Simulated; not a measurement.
# Ag2Au: one candidate structure, part 2 of 4

Where does Ag2Au go from the start given, cubic Laves (C15) type (Fd-3m, No. 227)?

DFT PBE, scalar-relativistic, plane waves, PAW. The steps go on from the part before.

**3. Full relaxation**

File input.yaml:

```yaml
crystal:
  lattice:
    - [0.0, 3.8712077297, 3.8712077297]
    - [3.8712077297, 0.0, 3.8712077297]
    - [3.8712077297, 3.8712077297, 0.0]
  atoms:
    - { symbol: Ag, position: [0.625, 0.625, 0.625] }
    - { symbol: Ag, position: [0.125, 0.625, 0.625] }
    - { symbol: Ag, position: [0.625, 0.625, 0.125] }
    - { symbol: Ag, position: [0.625, 0.125, 0.625] }
    - { symbol: Au, position: [0.0, 0.0, 0.0] }
    - { symbol: Au, position: [0.25, 0.25, 0.25] }
basis:
  ecutwfc: 420
kpoints:
  mp_grid: { grid: [8, 8, 8] }
hamiltonian:
  xc: pbe
scf:
  occupations: { method: gaussian, width: 0.1 }
output:
  forces: true
  stress: true
  eigenvalues: true
  write_density: true
  write_potential: true
  elf: true
  volumetric_format: npy
relax:
  adjacent_minimum: "off"
  f_tol: 0.01
  max_steps: 80
  cell: { stress_tol: 0.05 }
```

On the command line:

```console
> dft run input.yaml --threads 1 --pin off --max-ram 2560MiB --backend cpu --events-out ev --progress --plain --runs-dir out
```

Output:

```text
Warning: RAYON_NUM_THREADS=1 ignored (pool sized by the plan → 1); use --threads N
Engine: dft, aarch64-unknown-linux-gnu
Pseudopotentials: kind: paw
Pseudopotential: Ag, paw, valence charge 19, recommended cutoff 420 eV (normal), Ag.paw
Pseudopotential: Au, paw, valence charge 19, recommended cutoff 420 eV (normal), Au.paw
Functional definition: PBE
  parameter kappa = 0.804
  parameter beta = 0.06672455060314922
  exchange = pbe_x(kappa = kappa, mu = beta*pi^2/3)
  correlation = pbe_c(beta = beta)
Crystal: 6 atoms, lattice volume = 116.030 Å³
Basis set: ecut = 420 eV, 2229 PW (Γ), exchange–correlation on 80×80×80 points (8 copies of the dense FFT grid, shifted against one another)
Bands: 69, of which v1, the nominal top of the filled ones, is band 57 counted from 1 (56 counted from 0)
Symmetry: 48 space group operations
Space group: Fd-3m (ITA 227), of the structure as read, at distance tolerance 4.9e-5 Å
k-points: 29 of 512
Non-local potential: Ag, projectors of the file, l = 0: 3, l = 1: 2, l = 2: 2, l = 3: 1
Non-local potential: Au, projectors of the file, l = 0: 3, l = 1: 2, l = 2: 2, l = 3: 1
PAW form: soft (Blöchl's): semilocal exchange-correlation on the pseudo side does not see the compensation charge
PAW one-centre angular grid: Ag, 590 points (default); XC on 64 Gauss nodes
PAW one-centre angular grid: Au, 590 points (default); XC on 64 Gauss nodes
Initial density: superposition of atomic densities (neutral atoms: chi_scale 0, normalization atom), corrected by the library's trained network
Initial wavefunctions: pseudopotential atomic-orbital guess
Functional: x = pbe(κ = 0.804, μ = 0.2195149727645171), c = pbe(β = 0.06672455060314922)
SCF iter   1: F=—  HF=-56659.763710 eV  |F-HF|=—  |Δ(HF+E_count)|=         —  Δρ=1.61e-3  dr2=3.16e-3  ethr=1.77e-3  ⟨swp⟩=5.3  Hψ=6231  notcnv=0  defer=64
preconditioner: auto → Kerker (q_TF=auto, 2.720 Å⁻¹)  [metal: Δε(μ)=0.004 eV  Ē_g=9.940 eV  σ=0.100 eV  W_gap=0.02  n_scr=50 (ndim 8)  ℏωp=28.0 eV  f_vac=0.000  D(μ)=2.45/eV (n_scr^D=14)]
SCF iter   2: F=—  HF=-56659.766411 eV  |F-HF|=—  |Δ(HF+E_count)|=   2.70e-3  Δρ=8.92e-4  dr2=1.17e-3  ethr=2.77e-6  ⟨swp⟩=2.0  Hψ=3269  notcnv=0  defer=76
SCF iter   3: F=—  HF=-56659.766242 eV  |F-HF|=—  |Δ(HF+E_count)|=   1.69e-4  Δρ=2.85e-4  dr2=2.11e-4  ethr=1.03e-6  ⟨swp⟩=2.1  Hψ=2674  notcnv=0  defer=76
SCF iter   4: F=—  HF=-56659.766190 eV  |F-HF|=—  |Δ(HF+E_count)|=   5.23e-5  Δρ=1.19e-4  dr2=1.42e-5  ethr=1.85e-7  ⟨swp⟩=2.0  Hψ=2774  notcnv=0  defer=76
SCF iter   5: F=—  HF=-56659.766190 eV  |F-HF|=—  |Δ(HF+E_count)|=   4.00e-7  Δρ=3.14e-5  dr2=1.71e-6  ethr=1.24e-8  ⟨swp⟩=2.0  Hψ=3095  notcnv=0  defer=76
SCF iter   6: F=-56659.766190 eV  HF=-56659.766190 eV  |F-HF|=9.23e-9  |Δ(HF+E_count)|=   1.52e-7  Δρ=8.96e-6  dr2=9.06e-8  ethr=8.77e-11  ⟨swp⟩=11.4  Hψ=14834  notcnv=0
SCF 1 converged in 6 iterations: F = -56659.766190 eV  dr2 = 9.06e-8
relax step   1: F+E_penalty+E_count = -56659.76618988 eV  Δ(F+E_penalty+E_count) = +0.000e0 eV  max|allowed force component| = 2.120e-18 eV/Å  Δτ_max = 0.0000 Å  P = -2.309 GPa  Ω = 116.030 Å³  (6 SCF iters, dr2 threshold 1.00e-7 eV, accepted)
Crystal: 6 atoms, lattice volume = 111.402 Å³
Basis set: ecut = 420 eV, 2109 PW (Γ), exchange–correlation on 80×80×80 points (8 copies of the dense FFT grid, shifted against one another)
Initial density: handed on by an earlier stage of this run
Initial wavefunctions: those handed on with the density
iter 1 solved again at ethr=3.64e-5 eV; its pass at ethr=3.10e-3 eV (dr2=4.15e-2 eV) is discarded
SCF iter   1: F=—  HF=-56659.796265 eV  |F-HF|=—  |Δ(HF+E_count)|=         —  Δρ=4.30e-3  dr2=4.15e-2  ethr=3.64e-5  ⟨swp⟩=2.0  Hψ=9510  notcnv=0
preconditioner: auto → Kerker (q_TF=auto, 2.739 Å⁻¹)  [metal: Δε(μ)=0.036 eV  Ē_g=10.220 eV  σ=0.100 eV  W_gap=0.20  n_scr=50 (ndim 8)  ℏωp=28.6 eV  f_vac=0.000  D(μ)=2.37/eV (n_scr^D=14)]
SCF iter   2: F=—  HF=-56659.788124 eV  |F-HF|=—  |Δ(HF+E_count)|=   8.14e-3  Δρ=1.90e-3  dr2=8.85e-3  ethr=3.64e-5  ⟨swp⟩=1.6  Hψ=2061  notcnv=0
SCF iter   3: F=—  HF=-56659.786135 eV  |F-HF|=—  |Δ(HF+E_count)|=   1.99e-3  Δρ=7.30e-4  dr2=1.07e-3  ethr=7.77e-6  ⟨swp⟩=1.9  Hψ=2179  notcnv=0
SCF iter   4: F=—  HF=-56659.785929 eV  |F-HF|=—  |Δ(HF+E_count)|=   2.06e-4  Δρ=1.67e-4  dr2=4.25e-5  ethr=9.40e-7  ⟨swp⟩=2.0  Hψ=3378  notcnv=0
SCF iter   5: F=—  HF=-56659.785930 eV  |F-HF|=—  |Δ(HF+E_count)|=   6.39e-7  Δρ=7.50e-5  dr2=1.05e-5  ethr=3.73e-8  ⟨swp⟩=2.0  Hψ=2950  notcnv=0
SCF iter   6: F=—  HF=-56659.785928 eV  |F-HF|=—  |Δ(HF+E_count)|=   1.94e-6  Δρ=2.84e-5  dr2=7.17e-7  ethr=9.20e-9  ⟨swp⟩=2.1  Hψ=2909  notcnv=0
SCF iter   7: F=-56659.785928 eV  HF=-56659.785928 eV  |F-HF|=4.85e-8  |Δ(HF+E_count)|=   3.67e-8  Δρ=8.40e-6  dr2=9.78e-8  ethr=5.26e-10  ⟨swp⟩=9.6  Hψ=12737  notcnv=0
SCF 2 converged in 7 iterations: F = -56659.785928 eV  dr2 = 9.78e-8
relax step   2: F+E_penalty+E_count = -56659.78592772 eV  Δ(F+E_penalty+E_count) = -1.974e-2 eV  max|allowed force component| = 2.641e-17 eV/Å  Δτ_max = 0.0000 Å  P = +1.228 GPa  Ω = 111.402 Å³  energy of the carried Pulay correction = +1.703e-3 eV  (7 SCF iters, dr2 threshold 6.00e-7 eV, accepted)
Crystal: 6 atoms, lattice volume = 112.966 Å³
iter 1 solved again at ethr=4.09e-6 eV; its pass at ethr=3.10e-3 eV (dr2=4.66e-3 eV) is discarded
SCF iter   1: F=—  HF=-56659.792101 eV  |F-HF|=—  |Δ(HF+E_count)|=         —  Δρ=1.47e-3  dr2=4.94e-3  ethr=4.09e-6  ⟨swp⟩=1.5  Hψ=7906  notcnv=0
preconditioner: auto → Kerker (q_TF=auto, 2.732 Å⁻¹)  [metal: Δε(μ)=0.008 eV  Ē_g=10.133 eV  σ=0.100 eV  W_gap=0.04  n_scr=50 (ndim 8)  ℏωp=28.4 eV  f_vac=0.000  D(μ)=2.44/eV (n_scr^D=14)]
SCF iter   2: F=—  HF=-56659.791123 eV  |F-HF|=—  |Δ(HF+E_count)|=   9.77e-4  Δρ=6.65e-4  dr2=1.12e-3  ethr=4.09e-6  ⟨swp⟩=1.7  Hψ=2046  notcnv=0
SCF iter   3: F=—  HF=-56659.790871 eV  |F-HF|=—  |Δ(HF+E_count)|=   2.52e-4  Δρ=2.51e-4  dr2=1.21e-4  ethr=9.79e-7  ⟨swp⟩=1.9  Hψ=2238  notcnv=0
SCF iter   4: F=—  HF=-56659.790840 eV  |F-HF|=—  |Δ(HF+E_count)|=   3.11e-5  Δρ=5.11e-5  dr2=5.03e-6  ethr=1.06e-7  ⟨swp⟩=2.1  Hψ=3479  notcnv=0
SCF iter   5: F=—  HF=-56659.790839 eV  |F-HF|=—  |Δ(HF+E_count)|=   9.78e-7  Δρ=2.11e-5  dr2=8.82e-7  ethr=5.26e-10  ⟨swp⟩=9.9  Hψ=13718  notcnv=0
SCF iter   6: F=-56659.790839 eV  HF=-56659.790839 eV  |F-HF|=1.32e-8  |Δ(HF+E_count)|=   1.50e-7  Δρ=9.40e-6  dr2=6.75e-8  ethr=5.26e-10  ⟨swp⟩=7.9  Hψ=11082  notcnv=0
SCF 3 converged in 6 iterations: F = -56659.790839 eV  dr2 = 6.75e-8
relax step   3: F+E_penalty+E_count = -56659.79083883 eV  Δ(F+E_penalty+E_count) = -4.911e-3 eV  max|allowed force component| = 1.850e-17 eV/Å  Δτ_max = 0.0000 Å  P = -0.082 GPa  Ω = 112.966 Å³  energy of the carried Pulay correction = +1.120e-3 eV  (6 SCF iters, dr2 threshold 6.00e-7 eV, accepted)
Crystal: 6 atoms, lattice volume = 112.865 Å³
iter 1 solved again at ethr=1.38e-8 eV; its pass at ethr=3.10e-3 eV (dr2=1.58e-5 eV) is discarded
SCF iter   1: F=—  HF=-56659.790909 eV  |F-HF|=—  |Δ(HF+E_count)|=         —  Δρ=9.42e-5  dr2=1.99e-5  ethr=1.38e-8  ⟨swp⟩=2.2  Hψ=7391  notcnv=0
preconditioner: auto → Kerker (q_TF=auto, 2.733 Å⁻¹)  [metal: Δε(μ)=0.016 eV  Ē_g=10.135 eV  σ=0.100 eV  W_gap=0.09  n_scr=50 (ndim 8)  ℏωp=28.4 eV  f_vac=0.000  D(μ)=2.43/eV (n_scr^D=14)]
SCF iter   2: F=—  HF=-56659.790903 eV  |F-HF|=—  |Δ(HF+E_count)|=   5.65e-6  Δρ=4.30e-5  dr2=4.21e-6  ethr=1.38e-8  ⟨swp⟩=2.0  Hψ=2247  notcnv=0
SCF iter   3: F=—  HF=-56659.790902 eV  |F-HF|=—  |Δ(HF+E_count)|=   9.16e-7  Δρ=1.61e-5  dr2=4.81e-7  ethr=3.69e-9  ⟨swp⟩=1.8  Hψ=2077  notcnv=0
SCF iter   4: F=—  HF=-56659.790902 eV  |F-HF|=—  |Δ(HF+E_count)|=   7.71e-8  Δρ=3.71e-6  dr2=1.84e-8  ethr=4.22e-10  ⟨swp⟩=2.0  Hψ=3432  notcnv=0
SCF iter   5: F=-56659.790902 eV  HF=-56659.790902 eV  |F-HF|=4.26e-9  |Δ(HF+E_count)|=   3.54e-9  Δρ=1.61e-6  dr2=4.97e-9  ethr=1.46e-11  ⟨swp⟩=6.1  Hψ=9671  notcnv=0
SCF 4 converged in 5 iterations: F = -56659.790902 eV  dr2 = 4.97e-9
relax step   4: F+E_penalty+E_count = -56659.79090231 eV  Δ(F+E_penalty+E_count) = -6.348e-5 eV  max|allowed force component| = 1.735e-17 eV/Å  Δτ_max = 0.0000 Å  P = -0.001 GPa  Ω = 112.865 Å³  energy of the carried Pulay correction = +1.157e-3 eV  (5 SCF iters, dr2 threshold 1.67e-8 eV, accepted)
Initial wavefunctions: pseudopotential atomic-orbital guess (no wavefunctions were taken with the density)
iter 1 solved again at ethr=1.59e-8 eV; its pass at ethr=3.10e-3 eV (dr2=1.81e-5 eV) is discarded
SCF iter   1: F=—  HF=-56659.789687 eV  |F-HF|=—  |Δ(HF+E_count)|=         —  Δρ=7.70e-5  dr2=1.20e-6  ethr=1.59e-8  ⟨swp⟩=3.2  Hψ=11571  notcnv=0
SCF iter   2: F=—  HF=-56659.789674 eV  |F-HF|=—  |Δ(HF+E_count)|=   1.26e-5  Δρ=3.82e-5  dr2=2.91e-7  ethr=1.06e-9  ⟨swp⟩=3.1  Hψ=3390  notcnv=0
SCF iter   3: F=—  HF=-56659.789675 eV  |F-HF|=—  |Δ(HF+E_count)|=   2.17e-7  Δρ=1.05e-5  dr2=2.36e-8  ethr=2.55e-10  ⟨swp⟩=2.8  Hψ=3654  notcnv=0
SCF iter   4: F=—  HF=-56659.789675 eV  |F-HF|=—  |Δ(HF+E_count)|=   1.81e-8  Δρ=6.73e-7  dr2=3.19e-10  ethr=2.07e-11  ⟨swp⟩=2.0  Hψ=2944  notcnv=0
SCF iter   5: F=-56659.789675 eV  HF=-56659.789675 eV  |F-HF|=1.46e-11  |Δ(HF+E_count)|=  3.20e-10  Δρ=2.72e-7  dr2=5.61e-11  ethr=1.00e-12  ⟨swp⟩=5.9  Hψ=8540  notcnv=0
SCF 5 converged in 5 iterations: F = -56659.789675 eV  dr2 = 5.61e-11
relax step   5: F+E_penalty+E_count = -56659.78967467 eV  Δ(F+E_penalty+E_count) = +1.228e-3 eV  max|allowed force component| = 1.330e-17 eV/Å  Δτ_max = 0.0000 Å  P = +0.006 GPa  Ω = 112.865 Å³  stress off target by 5.86e-3 GPa  SCF on the basis re-selected at this cell (its energy is not comparable with the rows above)  (5 SCF iters)
basis re-selected at this cell: Δ(F+E_penalty+E_count) = +1.228e-3 eV, ΔP = +0.007 GPa vs the last step (what re-selecting the basis moved, of the pressure what is left beyond the Pulay correction that the steps carried, after the strain that the cell walked since its last selection, with what the two solves' SCF thresholds leave and, on support functions, any second-order correction that the steps lacked; it is no measure of the basis error at this ecutwfc). This SCF's stress stands 5.86e-3 GPa from its target on what of the cell is left free (relax.cell.stress_tol is 5.00e-2 GPa) and its largest allowed force component is 1.33e-17 eV/Å (relax.f_tol is 1.00e-2 eV/Å): within both
SCF converged after 5 iterations
Free energy (F): -56659.789675 eV
Harris-Foulkes:  -56659.789675 eV  (|F-HF|=1.46e-11)
Internal energy: -56659.777530 eV  (E = F + TS)
E sigma→0 (E₀):  -56659.783602 eV
Entropy (-TS):   -0.012144 eV (-2.024 meV/atom)
Fermi energy:    16.146688 eV
--- Per-component energies (eV) ---
  E_band       = -1578.723309
  E_kinetic    = 3317.075437
  E_local      = -13449.584258  (includes V_loc(G=0)·N_el)
  E_nonlocal   = 470.284544
  E_hartree    = 5970.892290
  E_xc         = -1192.877824
  E_vxc        = -1486.360564  (∫ρ·V_xc dr)
  E_paw        = -35023.037978  (= ΣΔE_a)
  E_vpaw       = -2371.926573  (= ΣTr[D̂ρ^β])
  E_aug_tail   = 0.004161  (compensation charges beyond the density's cutoff)
  E_ewald      = -16752.533901
  E_smearing   = -0.012144  (= −TS)
  E_closure    = 0.000000  (closes the sum)
  Σ components = -56659.789675   (vs F -56659.789675, Δ=0.00e0)
--- Forces (eV/Å), atoms counted from 1 ---
  atom   1  Ag     0.00000000    -0.00000000    -0.00000000
  atom   2  Ag     0.00000000    -0.00000000    -0.00000000
  atom   3  Ag     0.00000000    -0.00000000    -0.00000000
  atom   4  Ag     0.00000000    -0.00000000    -0.00000000
  atom   5  Au     0.00000000    -0.00000000     0.00000000
  atom   6  Au    -0.00000000     0.00000000    -0.00000000
  max |Σ_I F_I| component: 1.45e-27 eV/Å
--- Stress (GPa, compression-positive) ---
        0.005862      -0.000000       0.000000
       -0.000000       0.005862       0.000000
        0.000000       0.000000       0.005862
  P = ⅓ Tr σ = 0.0059 GPa (0.059 kbar)
--- Band table (eV; the first three rows and the last of 29) ---
  k-point 0: bands = ["-88.6913", "-88.6905", "-75.7141", "-75.6854", "-75.6854", "-75.6854", "-40.1449", "-40.1449", "-40.1449", "-40.1347", "-40.1347", "-40.1347", "-39.4471", "-39.2598", "-39.2598", "-39.2598", "-39.1767", "-39.1767", "-39.1055", "-39.1055", "-39.1055", "-39.0815", "-39.0815", "-39.0815", "8.3266", "9.2534", "10.0731", "10.0731", "10.0731", "10.6784", "10.6784", "10.9533", "10.9533", "10.9533", "12.1218", "12.1218", "12.2198", "12.2198", "12.2198", "12.3954", "12.3954", "12.6258", "12.6258", "12.6258", "12.7290", "12.7290", "12.7290", "13.2578", "13.2578", "13.2578", "13.7067", "13.7067", "13.8508", "13.8508", "13.8508", "16.1560", "18.4576", "18.4576", "18.4576", "18.8235", "19.0215", "20.9395", "20.9395", "20.9395", "22.4226", "22.4226", "22.9045", "22.9045", "22.9045"]
  k-point 1: bands = ["-88.6912", "-88.6906", "-75.7133", "-75.6862", "-75.6854", "-75.6854", "-40.1451", "-40.1451", "-40.1449", "-40.1347", "-40.1345", "-40.1345", "-39.4402", "-39.2600", "-39.2571", "-39.2571", "-39.1751", "-39.1751", "-39.1125", "-39.1068", "-39.1068", "-39.0845", "-39.0845", "-39.0815", "8.4566", "9.3370", "10.1022", "10.1290", "10.1290", "10.7150", "10.7150", "10.8799", "10.9739", "10.9739", "12.0567", "12.0567", "12.1952", "12.2824", "12.2824", "12.3583", "12.3583", "12.5176", "12.5176", "12.6154", "12.6219", "12.8351", "12.8351", "13.1959", "13.2683", "13.2683", "13.6673", "13.6673", "13.7418", "13.7418", "13.8507", "16.0670", "17.2946", "18.4177", "18.4177", "18.7429", "19.4834", "20.9453", "20.9453", "21.7715", "21.7715", "22.0496", "23.5318", "24.0369", "24.0369"]
  k-point 2: bands = ["-88.6912", "-88.6906", "-75.7111", "-75.6884", "-75.6854", "-75.6854", "-40.1455", "-40.1455", "-40.1446", "-40.1348", "-40.1341", "-40.1341", "-39.4223", "-39.2606", "-39.2507", "-39.2507", "-39.1698", "-39.1698", "-39.1306", "-39.1124", "-39.1124", "-39.0908", "-39.0908", "-39.0815", "8.8103", "9.5726", "10.1785", "10.2695", "10.2695", "10.7360", "10.8211", "10.8211", "11.0522", "11.0522", "11.9690", "11.9690", "11.9966", "12.1238", "12.1238", "12.3444", "12.3444", "12.5046", "12.5046", "12.5402", "12.6124", "12.8893", "12.9754", "12.9754", "13.1622", "13.1622", "13.5761", "13.5761", "13.6171", "13.6171", "13.8507", "15.1884", "16.7879", "18.2451", "18.2451", "18.3194", "20.2613", "20.4672", "20.4672", "22.1996", "22.1996", "24.0972", "25.0107", "25.5229", "25.5229"]
  k-point 28: bands = ["-88.6909", "-88.6909", "-75.6998", "-75.6998", "-75.6854", "-75.6854", "-40.1466", "-40.1466", "-40.1398", "-40.1398", "-40.1328", "-40.1328", "-39.3313", "-39.3313", "-39.2191", "-39.2191", "-39.1637", "-39.1637", "-39.1438", "-39.1438", "-39.1127", "-39.1127", "-39.1019", "-39.1019", "10.2752", "10.2752", "10.4630", "10.4630", "10.7983", "10.7983", "10.9241", "10.9241", "11.3514", "11.3514", "11.4413", "11.4413", "11.6896", "11.6896", "11.9431", "11.9431", "12.1268", "12.1268", "12.3369", "12.3369", "12.8765", "12.8765", "12.9467", "12.9467", "13.1565", "13.1565", "13.4420", "13.4420", "13.4680", "13.4680", "14.1782", "14.1782", "14.3871", "14.3871", "19.6579", "19.6579", "20.0996", "20.0996", "24.7433", "24.7433", "25.4435", "25.4435", "25.6628", "25.6628", "26.1015"]
--- Relaxed structure (4 steps of the walk, 4 accepted, 1 SCFs on fresh bases) ---
  F+E_penalty+E_count = -56659.78967467 eV   max|allowed force component| = 1.330e-17 eV/Å   (the final SCF, on the basis selected at the relaxed cell)
  cell:  # Å, volume = 112.8652 Å³
    - [-1.1146126356611018e-34, 3.835688342915463, 3.835688342915463]
    - [3.8356883429154625, -2.276994373735025e-34, 3.835688342915463]
    - [3.8356883429154625, 3.835688342915463, -1.1146126321959104e-35]
  atoms:
    - { symbol: Ag, position: [0.6250000000000001, 0.6249999999999999, 0.625] }
    - { symbol: Ag, position: [0.1250000000000001, 0.6249999999999999, 0.6249999999999999] }
    - { symbol: Ag, position: [0.625, 0.625, 0.125] }
    - { symbol: Ag, position: [0.625, 0.125, 0.625] }
    - { symbol: Au, position: [-1.2653624443917962e-35, 9.576632218224197e-36, 8.129568659452206e-36] }
    - { symbol: Au, position: [0.25, 0.24999999999999997, 0.25] }
```

Run time: 79 s. Hardware: 1 thread of Arm Neoverse V1, shared host; peak memory 0.49 GiB.

Step by step:

| step | E - E(step 1) (eV/cell) | largest force component (eV/Å) | pressure (GPa) | volume (Å³) |
| --- | --- | --- | --- | --- |
| 1 | 0.0000 | 0.0000 | -2.31 | 116.03 |
| 2 | -0.0197 | 0.0000 | 1.23 | 111.40 |
| 3 | -0.0246 | 0.0000 | -0.08 | 112.97 |
| 4 | -0.0247 | 0.0000 | 0.00 | 112.87 |
| 5 | -0.0235 | 0.0000 | 0.01 | 112.87 |

Step 1 is the start. Step 5 repeats the geometry before it on a plane-wave basis chosen anew for that cell, so its energy need not be comparable with the rows above.

Lengths and angles in the start's conventional setting:

|  | before | after | change |
| --- | --- | --- | --- |
| a (Å) | 7.742 | 7.671 | -0.9 % |
| b (Å) | 7.742 | 7.671 | -0.9 % |
| c (Å) | 7.742 | 7.671 | -0.9 % |
| volume (Å³/atom) | 19.34 | 18.81 | -2.7 % |
| shortest distance (Å) | 2.737 | 2.712 | -0.9 % |
| space group (0.01 Å) | Fd-3m | Fd-3m | same |

The run keeps the 48 symmetry operations of the start, so it could not have lowered the symmetry.

Axes a, b and c in the maps are those of this run's conventional cell (a, b, c = 7.671, 7.671, 7.671 Å).

Density in a lattice plane of the grid's cell (edges 7.67 and 7.67 Å, at 0.125 of the third edge), which holds Ag.

Ten even steps from ' ' (0.10 e/Å³) to '@' (18.50 e/Å³):
```
                ::--::                          
              ::**@@**::                        
              ::**@@**::                        
                ::--::                          
                                                
    ::--::                                      
  ::**@@**::                                    
  ::**@@**::                                    
    ::--::                                      
                                                
                                        ::--::  
                                      ::**@@**::
                                      ::**@@**::
                                        ::--::  
                                                
                            ::--::              
                          ::**@@**::            
                          ::**@@**::            
                            ::--::              
                                                
```
Columns run along the first of these edges and rows up along the second, over one cell in 24 and 20 even steps from the bottom left corner. Atoms in the plane (fractional): Ag at (0.12, 0.62), Ag at (0.62, 0.12), Ag at (0.38, 0.88), Ag at (0.88, 0.38).

ELF in the same plane.

Ten even steps from '0' (0.14) to '9' (0.82):
```
221100035653000000000012
111000258985200000000001
000000258985200011110000
000000035653000112221000
001210001210000123332100
035653000000000012221100
258985200000000001111000
258985200011110000000000
035653000112221000000000
001210000123332100001210
000000000012221100035653
200000000001111000258985
200011110000000000258985
000112221000000000035653
000123332100001210001210
000012221100035653000000
000001111000258985200000
110000000000258985200011
221000000000035653000112
332100001210001210000123
```
Columns run along the first of these edges and rows up along the second, over one cell in 24 and 20 even steps from the bottom left corner. Atoms in the plane (fractional): Ag at (0.12, 0.62), Ag at (0.62, 0.12), Ag at (0.38, 0.88), Ag at (0.88, 0.38).

Both are smooth fields of the valence electrons: close to the nuclei they are not physical.

[end of part 2 of 4]
